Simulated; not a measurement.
**Ti on Si(111), underside capped with H: hop by a lattice vector of the surface**

Aim: the minimum-energy path and barrier of the hop by a lattice vector of the surface. The ends are relaxed first, then joined by a nudged elastic band. The slab cell is 2×2, and the adsorbate is set down on it by hand.

Program: an electronic-structure code. Level of theory: DFT PBEsol, plane waves, PAW, scalar-relativistic, collinear spin. These are calculated values, not measurements.

3 further runs of the same task are left out: 2 for a known fault of the program, 1 that didn't finish.

## Step 1: The starting structure

The cell holds 21 atoms (H4Si16Ti): a = 7.679 Å, b = 7.679 Å, c = 16.419 Å, α = 90.00°, β = 90.00°, γ = 60.00°.

Its coordinates follow in the input file.

## Step 2: The band

crystal.atoms is end A as relaxed above, and neb.final_atoms is the same geometry shifted by the lattice vector, with the slab's atoms relabelled. With 5 inner images the band has 7 in all.

input.yaml

```yaml
crystal:
  lattice:
    - [7.67918, 0.0, 0.0]
    - [3.83959, 6.650365, 0.0]
    - [0.0, 0.0, 16.418765]
  atoms:
    - { symbol: H, position: [0.1666667, 0.1666667, 0.0609059] }
    - { symbol: H, position: [0.6666667, 0.1666667, 0.0609059] }
    - { symbol: H, position: [0.1666667, 0.6666667, 0.0609059] }
    - { symbol: H, position: [0.6666667, 0.6666667, 0.0609059] }
    - { symbol: Si, position: [0.1666667, 0.1666667, 0.1522648] }
    - { symbol: Si, position: [0.6666667, 0.1666667, 0.1522648] }
    - { symbol: Si, position: [0.1666667, 0.6666667, 0.1522648] }
    - { symbol: Si, position: [0.6666667, 0.6666667, 0.1522648] }
    - { symbol: Si, position: [-0.16487089, 0.33242631, 0.19849139] }
    - { symbol: Si, position: [0.33243965, 0.33244247, 0.19848037] }
    - { symbol: Si, position: [-0.16668333, 0.83332414, 0.19751935] }
    - { symbol: Si, position: [0.33242581, 0.83512688, 0.19848735] }
    - { symbol: Si, position: [-0.16611889, 0.33307975, 0.34068863] }
    - { symbol: Si, position: [0.33303432, 0.33306078, 0.34068903] }
    - { symbol: Si, position: [-0.16665869, 0.83333123, 0.3407641] }
    - { symbol: Si, position: [0.33306424, 0.83389636, 0.34068745] }
    - { symbol: Si, position: [-0.004463, -0.00446187, 0.39831648] }
    - { symbol: Si, position: [0.50899413, -0.00446108, 0.39835129] }
    - { symbol: Si, position: [-0.00445795, 0.50897998, 0.39835038] }
    - { symbol: Si, position: [0.49998618, 0.50000538, 0.39013755], spin: -0.13 }
    - { symbol: Ti, position: [0.16673113, 0.16667857, 0.44107217], spin: 0.36 }
magnetization:
  spin_polarized: true
basis:
  ecutwfc: 420.0
kpoints:
  mp_grid: { grid: [2, 2, 1] }
hamiltonian:
  xc: pbesol
  pseudopotentials: { kind: paw, paw: { folder: soft_1 } }
scf:
  occupations: { method: fermi_dirac, width: 0.02 }
  lower_state_search: "off"
neb:
  images: 5
  f_tol: 0.05
  initial_path: linear
  max_iterations: 18
  optimiser: fire
  constraints: [{ sites: [0, 1, 2, 3, 4, 5, 6, 7] }]
  final_atoms:
    - { symbol: H, position: [0.1666667, 0.1666667, 0.0609059] }
    - { symbol: H, position: [0.6666667, 0.1666667, 0.0609059] }
    - { symbol: H, position: [0.1666667, 0.6666667, 0.0609059] }
    - { symbol: H, position: [0.6666667, 0.6666667, 0.0609059] }
    - { symbol: Si, position: [0.1666667, 0.1666667, 0.1522648] }
    - { symbol: Si, position: [0.6666667, 0.1666667, 0.1522648] }
    - { symbol: Si, position: [0.1666667, 0.6666667, 0.1522648] }
    - { symbol: Si, position: [0.6666667, 0.6666667, 0.1522648] }
    - { symbol: Si, position: [-0.16756037, 0.33244247, 0.19848037] }
    - { symbol: Si, position: [0.33512909, 0.33242631, 0.19849139] }
    - { symbol: Si, position: [-0.16757421, 0.83512688, 0.19848735] }
    - { symbol: Si, position: [0.33331665, 0.83332414, 0.19751935] }
    - { symbol: Si, position: [-0.1669657, 0.33306078, 0.34068903] }
    - { symbol: Si, position: [0.33388109, 0.33307975, 0.34068863] }
    - { symbol: Si, position: [-0.16693578, 0.83389636, 0.34068745] }
    - { symbol: Si, position: [0.33334129, 0.83333123, 0.3407641] }
    - { symbol: Si, position: [0.00899411, -0.00446108, 0.39835129] }
    - { symbol: Si, position: [0.49553698, -0.00446187, 0.39831648] }
    - { symbol: Si, position: [-1.384e-05, 0.50000538, 0.39013755] }
    - { symbol: Si, position: [0.49554203, 0.50897998, 0.39835038] }
    - { symbol: Ti, position: [0.66673111, 0.16667857, 0.44107217] }
  order_check: false
```

Run with:

```bash
dft run input.yaml --threads 2 --pin off --max-ram 5120MiB --backend cpu --events-out ev --progress --plain --runs-dir out
```

Log:

```text
Warning: neb: disabling space-group detection — the band's intermediate images generally break the endpoint symmetry, so no spatial operation reduces the k-mesh or symmetrises the density, except that a semilocal band can use its path's symmetry ahead of convergence; time reversal is kept, so that k and −k are solved as one point where they differ and the mesh holds both, and exact exchange and, on two spinor components, a DFT+U term hold to it where the run has them: on two components no moment then forms, and a state that bears one, which a typed moment (crystal.atoms[].spin; refused beside efield: under a hybrid functional) reaches, can lie lower, under hf by electronvolts; crystal.symmetry.detect: false (a key that needs symmetry detection or time reversal refuses this as the deck is read) with time_reversal: false beside it drops time reversal too
Warning: <dir> the record states the generating functional pbe (its physics header spells it `PBE`), which answers neither for hamiltonian.xc's functional nor for the pbesol family's — results may be inconsistent (PPs are generated against a specific XC)
Warning: <dir> the record states the generating functional pbe (its physics header spells it `PBE`), which answers neither for hamiltonian.xc's functional nor for the pbesol family's — results may be inconsistent (PPs are generated against a specific XC)
Warning: <dir> the record states the generating functional pbe (its physics header spells it `PBE`), which answers neither for hamiltonian.xc's functional nor for the pbesol family's — results may be inconsistent (PPs are generated against a specific XC)
Warning: RAYON_NUM_THREADS=2 ignored (pool sized by the plan → 2); use --threads N
Engine: dft, x86_64-unknown-linux-gnu
Pseudopotentials: kind: paw
Pseudopotential: H, paw, valence charge 1, recommended cutoff 420 eV (normal), <dir>
Pseudopotential: Si, paw, valence charge 4, recommended cutoff 420 eV (normal), <dir>
Pseudopotential: Ti, paw, valence charge 12, recommended cutoff 420 eV (normal), <dir>
Functional definition: PBEsol
  exchange = pbesol_x
  correlation = pbesol_c
parallel-image band execution: 2 concurrent image workers
NEB image 0
Crystal: 21 atoms, lattice volume = 838.496 Å³
Basis set: ecut = 420 eV, 16393 PW (Γ), exchange–correlation on 108×108×240 points (8 copies of the dense FFT grid, shifted against one another)
Bands: 62, of which v1, the nominal top of the filled ones, is band 40 counted from 1 (39 counted from 0)
Symmetry: 1 space group operations
k-points: 4
Non-local potential: H, projectors of the file, l = 0: 2, l = 1: 1
Non-local potential: Si, projectors of the file, l = 0: 2, l = 1: 2, l = 2: 1
Non-local potential: Ti, projectors of the file, l = 0: 3, l = 1: 2, l = 2: 3, l = 3: 1
PAW form: soft (Blöchl's): semilocal exchange-correlation on the pseudo side does not see the compensation charge
PAW frozen core: Si, regenerated for the run's functional, and the local potential with it (the file was generated under x = pbe(κ = 0.804, μ = 0.2195149727645171), c = pbe(β = 0.06672455060314922))
PAW frozen core: Ti, regenerated for the run's functional, and the local potential with it (the file was generated under x = pbe(κ = 0.804, μ = 0.2195149727645171), c = pbe(β = 0.06672455060314922))
PAW one-centre angular grid: H, 110 points (default); XC on 64 Gauss nodes
PAW one-centre angular grid: Si, 110 points (default); XC on 64 Gauss nodes
PAW one-centre angular grid: Ti, 590 points (default); XC on 64 Gauss nodes
Initial density: superposition of atomic densities (neutral atoms: chi_scale 0, normalization atom)
Starting moments: Σ|m| = 0.49 μB on 2 of 21 sites
Initial wavefunctions: pseudopotential atomic-orbital guess
Functional: x = pbesol(κ = 0.804, μ = 0.12345679012345678), c = pbesol(β = 0.046)
SCF iter   1: F=—  HF=-12479.047865 eV  |F-HF|=—  |Δ(HF+E_count)|=         —  Δρ=1.83e-2 (↑1.80e-2 ↓1.83e-2)  dr2=1.48e1  dr2_m=2.42e-2  M=0.000 μB ∫|m|=0.498 μB  β_m=0.30  ethr=3.10e-3  ⟨swp⟩=10.0  Hψ=3185  notcnv=0  defer=24
[... 83 lines left out ...]
Free energy (F): -12473.539763 eV
Harris-Foulkes:  -12473.539763 eV  (|F-HF|=2.50e-9)
Internal energy: -12473.539626 eV  (E = F + TS)
E sigma→0 (E₀):  -12473.539694 eV
Entropy (-TS):   -0.000138 eV (-0.007 meV/atom)
Fermi energy:    0.194937 eV
--- Per-component energies (eV) ---
  E_band       = -652.414427
  E_kinetic    = 978.031314
  E_local      = -12347.976997  (includes V_loc(G=0)·N_el)
  E_nonlocal   = 433.927997
  E_hartree    = 5715.911174
  E_xc         = -1037.470894
  E_vxc        = -945.235028  (∫ρ·V_xc dr)
  E_paw        = -8984.352441  (= ΣΔE_a)
  E_vpaw       = -202.982357  (= ΣTr[D̂ρ^β])
  E_aug_tail   = -0.003211  (compensation charges beyond the density's cutoff)
  E_ewald      = 2767.749076
  E_core_change = 0.644356  (= ΣΔE_core)
  E_smearing   = -0.000138  (= −TS)
  E_closure    = 0.000000  (closes the sum)
  Σ components = -12473.539763   (vs F -12473.539763, Δ=0.00e0)
--- Forces (eV/Å), atoms counted from 1 ---
  atom   1  H      0.00399685    -0.01171585    -0.16627235
  atom   2  H     -0.00212921    -0.01674829    -0.11872706
  atom   3  H      0.01267981    -0.00984380    -0.10994940
  atom   4  H      0.05839637     0.02227465    -0.14444496
  atom   5  Si    -0.02503916     0.00243166    -0.10261404
  atom   6  Si     0.07167458     0.11377075     0.20923608
  atom   7  Si     0.09940265    -0.00358263     0.26086169
  atom   8  Si    -0.12578457    -0.10399763     0.14863811
  atom   9  Si     0.07924101     0.08246758     0.04603360
  atom  10  Si    -0.12225159    -0.05942496    -0.22905125
  atom  11  Si     0.08398498    -0.02673971    -0.10255436
  atom  12  Si     0.11074421     0.00511208     0.05238781
  atom  13  Si     0.02658085    -0.27976858     0.17539681
  atom  14  Si     0.75578045     0.15726988    -0.46052210
  atom  15  Si     1.56227657    -0.55619891    -0.46256041
  atom  16  Si    -0.07466838     0.07392458     0.09517628
  atom  17  Si     0.97723122     0.65556774     0.29636504
  atom  18  Si     0.21114111    -0.34581791    -0.25634978
  atom  19  Si    -0.13273738     0.21352828     0.07915775
  atom  20  Si    -0.00279941    -0.11653964     0.18804598
  atom  21  Ti    -3.56771298     0.20403141     0.60172087
  max |Σ_I F_I| component: 2.57e-5 eV/Å
--- Band table (eV; the first three rows and the last of 8) ---
[... 4 lines left out ...]
End of that report.
this run last wrote the band of iteration 3 to <dir>
Error: did not converge after 100 iterations: dr2 = 2.00e-5 (threshold 1.00e-7), under the density mixer `msr1`, which `scf.mixing.algorithm: auto` chose by the deck's other keys (type `scf.mixing.algorithm: msr1` to keep it); raise `scf.max_iter`, which need not help a stalled SCF, or adjust the mixing (`scf.mixing`) or, under a smearing, its width (`scf.occupations.width`, in either direction: another width is another result); this run sums exchange and correlation on more points than the dense box has (`basis.xc_grid`), where a deck that converges on the dense box may not converge: try another level (where the key is left out runs that use forces, runs that use the stress, dielectric runs by a finite field, finite-displacement phonons, runs of phonons.displacement_patterns under a GGA or a meta-GGA, phonons by method: dfpt, dielectric runs by the response, runs on support functions, runs on PAW files under a meta-GGA or a hybrid on one, runs at kind: all_electron or under a hybrid on a GGA, runs under a text's formulas of a gradient, and runs on PAW files that evaluate rPW86 or Becke's exchange or LYP's correlation can take a finer level, which can go by the root key accuracy; a number is taken as typed), or, where it is served, `1`, the dense box, on which forces and the stress change with where the atoms sit on the grid; a lower level also moves a field's Born charges, by the response (dielectric, § Limitations, in the input reference) or by a finite field; under a meta-GGA, try another mixer (`scf.mixing.algorithm: anderson` or `broyden`); mind that the stability of the state on which such a run converges can go unchecked at the default of `scf.lower_state_search`; see `basis.xc_grid`, Limitations — the other mixer that `auto` picks from is left to try (`scf.mixing.algorithm: broyden`); it can need more iterations, either can converge an SCF that the other leaves open, and the two can end on different states; the input reference at `scf.mixing.algorithm` says more, and from which start to try it
```

Wall time 18 min (2 threads of Intel Xeon Platinum 8259CL at 2.50GHz (Skylake/Cascade Lake), shared host); peak memory 2.8 GiB.

## Step 3: Images and barrier

The run ended unconverged after 3 band iterations. The table shows its last band, which is no minimum-energy path. Images 0 and 6 are the ends. Energies count from image 0; the path length is the program's own measure over all atoms.

```
image  path (Å)  energy (eV)  Ti21 x y z (Å)  band force (eV/Å)
    0     0.000       0.0000  1.92 1.11 7.24                  -
    1     0.642       1.6131  2.54 1.18 7.30              3.142
    2     1.320       3.3515  3.16 1.33 7.43              4.612
    3     2.036       3.2570  3.84 1.41 7.50              5.090
    4     2.744       3.3267  4.52 1.33 7.43              4.548
    5     3.423       1.6100  5.14 1.18 7.30              3.137
    6     4.065       0.0000  5.76 1.11 7.24                  -
```

image, energy (eV) and a bar:
```
        0      0.000 
        1      1.613 ##############
        2      3.352 ##############################
        3      3.257 #############################
        4      3.327 ##############################
        5      1.610 ##############
        6      0.000
```

The top of the band by iteration:

```
iteration  highest image above image 0 (eV)  largest band force (eV/Å)
        1                           22.6074                     51.347
        2                            8.0708                     16.167
        3                            3.3515                      5.090
```

Positions of all images (Å):

```xyz
21
Lattice="7.679 0.000 0.000 3.840 6.650 0.000 0.000 0.000 16.419" Properties=species:S:1:pos:R:3 pbc="T T T" image=0 dE=0.0000
H     1.920    1.108    1.000
H     5.759    1.108    1.000
H     3.840    4.434    1.000
H     7.679    4.434    1.000
Si    1.920    1.108    2.500
Si    5.759    1.108    2.500
Si    3.840    4.434    2.500
Si    7.679    4.434    2.500
Si    0.010    2.211    3.259
Si    3.829    2.211    3.259
Si    1.920    5.542    3.243
Si    5.759    5.554    3.259
Si    0.003    2.215    5.594
Si    3.836    2.215    5.594
Si    1.920    5.542    5.595
Si    5.759    5.546    5.594
Si   -0.051   -0.030    6.540
Si    3.892   -0.030    6.540
Si    1.920    3.385    6.540
Si    5.759    3.325    6.406
Ti    1.920    1.108    7.242
21
Lattice="7.679 0.000 0.000 3.840 6.650 0.000 0.000 0.000 16.419" Properties=species:S:1:pos:R:3 pbc="T T T" image=1 dE=1.6131
H     1.920    1.108    1.000
H     5.759    1.108    1.000
H     3.840    4.434    1.000
H     7.679    4.434    1.000
Si    1.920    1.108    2.500
Si    5.759    1.108    2.500
Si    3.840    4.434    2.500
Si    7.679    4.434    2.500
Si    0.007    2.213    3.259
Si    3.832    2.209    3.259
Si    1.920    5.545    3.246
Si    5.762    5.552    3.256
Si    0.005    2.210    5.597
Si    3.853    2.226    5.577
Si    1.928    5.539    5.593
Si    5.752    5.546    5.596
Si   -0.018   -0.020    6.543
Si    3.960   -0.107    6.492
Si    1.916    3.371    6.518
Si    5.759    3.335    6.434
Ti    2.543    1.177    7.295
21
Lattice="7.679 0.000 0.000 3.840 6.650 0.000 0.000 0.000 16.419" Properties=species:S:1:pos:R:3 pbc="T T T" image=2 dE=3.3515
H     1.920    1.108    1.000
H     5.759    1.108    1.000
H     3.840    4.434    1.000
H     7.679    4.434    1.000
Si    1.920    1.108    2.500
Si    5.759    1.108    2.500
Si    3.840    4.434    2.500
Si    7.679    4.434    2.500
Si    0.002    2.212    3.259
Si    3.837    2.212    3.257
Si    1.920    5.546    3.250
Si    5.764    5.551    3.253
Si    0.001    2.212    5.601
Si    3.859    2.241    5.544
Si    1.933    5.533    5.590
Si    5.748    5.546    5.602
Si   -0.008   -0.022    6.535
Si    3.986   -0.266    6.393
Si    1.915    3.358    6.494
Si    5.761    3.343    6.458
Ti    3.160    1.330    7.429
21
Lattice="7.679 0.000 0.000 3.840 6.650 0.000 0.000 0.000 16.419" Properties=species:S:1:pos:R:3 pbc="T T T" image=3 dE=3.2570
H     1.920    1.108    1.000
H     5.759    1.108    1.000
H     3.840    4.434    1.000
H     7.679    4.434    1.000
Si    1.920    1.108    2.500
Si    5.759    1.108    2.500
Si    3.840    4.434    2.500
Si    7.679    4.434    2.500
Si    0.000    2.211    3.259
Si    3.840    2.212    3.256
Si    1.919    5.549    3.251
Si    5.760    5.549    3.251
Si    0.000    2.214    5.602
Si    3.839    2.250    5.518
Si    1.934    5.537    5.596
Si    5.746    5.537    5.596
Si    0.000   -0.023    6.529
Si    3.839   -0.341    6.345
Si    1.918    3.345    6.479
Si    5.761    3.345    6.479
Ti    3.844    1.410    7.503
21
Lattice="7.679 0.000 0.000 3.840 6.650 0.000 0.000 0.000 16.419" Properties=species:S:1:pos:R:3 pbc="T T T" image=4 dE=3.3267
H     1.920    1.108    1.000
H     5.759    1.108    1.000
H     3.840    4.434    1.000
H     7.679    4.434    1.000
Si    1.920    1.108    2.500
Si    5.759    1.108    2.500
Si    3.840    4.434    2.500
Si    7.679    4.434    2.500
Si   -0.002    2.212    3.259
Si    3.843    2.211    3.257
Si    1.915    5.551    3.253
Si    5.760    5.546    3.250
Si   -0.001    2.212    5.600
Si    3.819    2.241    5.543
Si    1.932    5.546    5.601
Si    5.746    5.533    5.589
Si    0.008   -0.022    6.537
Si    3.693   -0.266    6.393
Si    1.918    3.342    6.459
Si    5.765    3.358    6.494
Ti    4.521    1.332    7.430
21
Lattice="7.679 0.000 0.000 3.840 6.650 0.000 0.000 0.000 16.419" Properties=species:S:1:pos:R:3 pbc="T T T" image=5 dE=1.6100
H     1.920    1.108    1.000
H     5.759    1.108    1.000
H     3.840    4.434    1.000
H     7.679    4.434    1.000
Si    1.920    1.108    2.500
Si    5.759    1.108    2.500
Si    3.840    4.434    2.500
Si    7.679    4.434    2.500
Si   -0.007    2.213    3.259
Si    3.847    2.209    3.259
Si    1.917    5.552    3.256
Si    5.759    5.545    3.246
Si   -0.005    2.210    5.597
Si    3.826    2.227    5.577
Si    1.927    5.546    5.596
Si    5.752    5.540    5.593
Si    0.018   -0.020    6.543
Si    3.720   -0.107    6.492
Si    1.921    3.335    6.434
Si    5.763    3.371    6.518
Ti    5.137    1.176    7.295
21
Lattice="7.679 0.000 0.000 3.840 6.650 0.000 0.000 0.000 16.419" Properties=species:S:1:pos:R:3 pbc="T T T" image=6 dE=0.0000
H     1.920    1.108    1.000
H     5.759    1.108    1.000
H     3.840    4.434    1.000
H     7.679    4.434    1.000
Si    1.920    1.108    2.500
Si    5.759    1.108    2.500
Si    3.840    4.434    2.500
Si    7.679    4.434    2.500
Si   -0.010    2.211    3.259
Si    3.850    2.211    3.259
Si    1.920    5.554    3.259
Si    5.759    5.542    3.243
Si   -0.003    2.215    5.594
Si    3.843    2.215    5.594
Si    1.920    5.546    5.594
Si    5.759    5.542    5.595
Si    0.052   -0.030    6.540
Si    3.788   -0.030    6.540
Si    1.920    3.325    6.406
Si    5.760    3.385    6.540
Ti    5.760    1.108    7.242
```

## Step 4: Results

| quantity | value |
| --- | --- |
| band | not converged after 3 iterations |
| highest image of the last band | 3.35 eV above image 0 (no barrier of the system) |

The band did not converge, so no barrier can be quoted. Its largest force still stood at 5.09 eV/Å, against a threshold of 0.05.
